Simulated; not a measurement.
# Tl2Os: the cost of one run

Program: an electronic-structure code. Level of theory: DFT PBEsol, scalar-relativistic, plane waves, PAW. These are calculated values, not measurements.

1 further run of the same task is left out (set aside as unsound or not needed). Runs told in other sessions of the task aren't counted.

## Step 1: The structure to begin with

The structure is orthorhombic, space group Pmmn (No. 59). Conventional cell: a = 2.852 Å, b = 4.623 Å, c = 4.023 Å, α = 90.00°, β = 90.00°, γ = 90.00°. B (site symmetry m) is surrounded by 3 B at 1.82 to 1.87 Å and 4 Ru at 2.16 to 2.26 Å. Around Ru (site symmetry mm2) lie 8 B at 2.16 to 2.26 Å.

As a file:

```
CELL_PARAMETERS angstrom
2.85227 0.00000 0.00000
0.00000 4.62303 0.00000
0.00000 0.00000 4.02304
ATOMIC_POSITIONS crystal
B 0.00000 0.80369 0.36260
B 0.00000 0.19631 0.36260
B 0.50000 0.30369 0.63740
B 0.50000 0.69631 0.63740
Ru 0.00000 0.00000 0.84875
Ru 0.50000 0.50000 0.15125
```

This cell was relaxed beforehand with the same method: volume 8.84 Å³/atom, gap on the mesh none (metal).

## Step 2: The substitution B → Tl, Ru → Os

Tl2Os starts from the relaxed positions of B2Ru, with all lengths scaled by 1.240, a guess from tabulated radii.

## Step 3: Quick check of gap, pressure and forces (Tl2Os)

input.yaml reads:

```yaml
crystal:
  lattice:
    - [3.5367606602, 0.0, 0.0]
    - [0.0, 5.7324578356, 0.0]
    - [0.0, 0.0, 4.9884933492]
  atoms:
    - { symbol: Tl, position: [0.0, 0.8036906127, 0.3625994584] }
    - { symbol: Tl, position: [0.0, 0.1963093873, 0.3625994584] }
    - { symbol: Tl, position: [0.5, 0.3036906127, 0.6374005416] }
    - { symbol: Tl, position: [0.5, 0.6963093873, 0.6374005416] }
    - { symbol: Os, position: [0.0, 0.0, 0.8487536214] }
    - { symbol: Os, position: [0.5, 0.5, 0.1512463786] }
basis:
  ecutwfc: 420
kpoints:
  mp_grid: { grid: [6, 4, 4] }
hamiltonian:
  xc: pbesol
scf:
  occupations: { method: gaussian, width: 0.1 }
output:
  forces: true
  stress: true
  eigenvalues: true
```

Started as:

```
> dft run input.yaml --threads 1 --pin off --max-ram 2560MiB --backend cpu --events-out ev --progress --plain --runs-dir out
```

Q: Estimate wall time and peak memory on 1 thread of Arm Neoverse V2, shared host.

About 8.2 s, with a peak of 0.42 GiB.
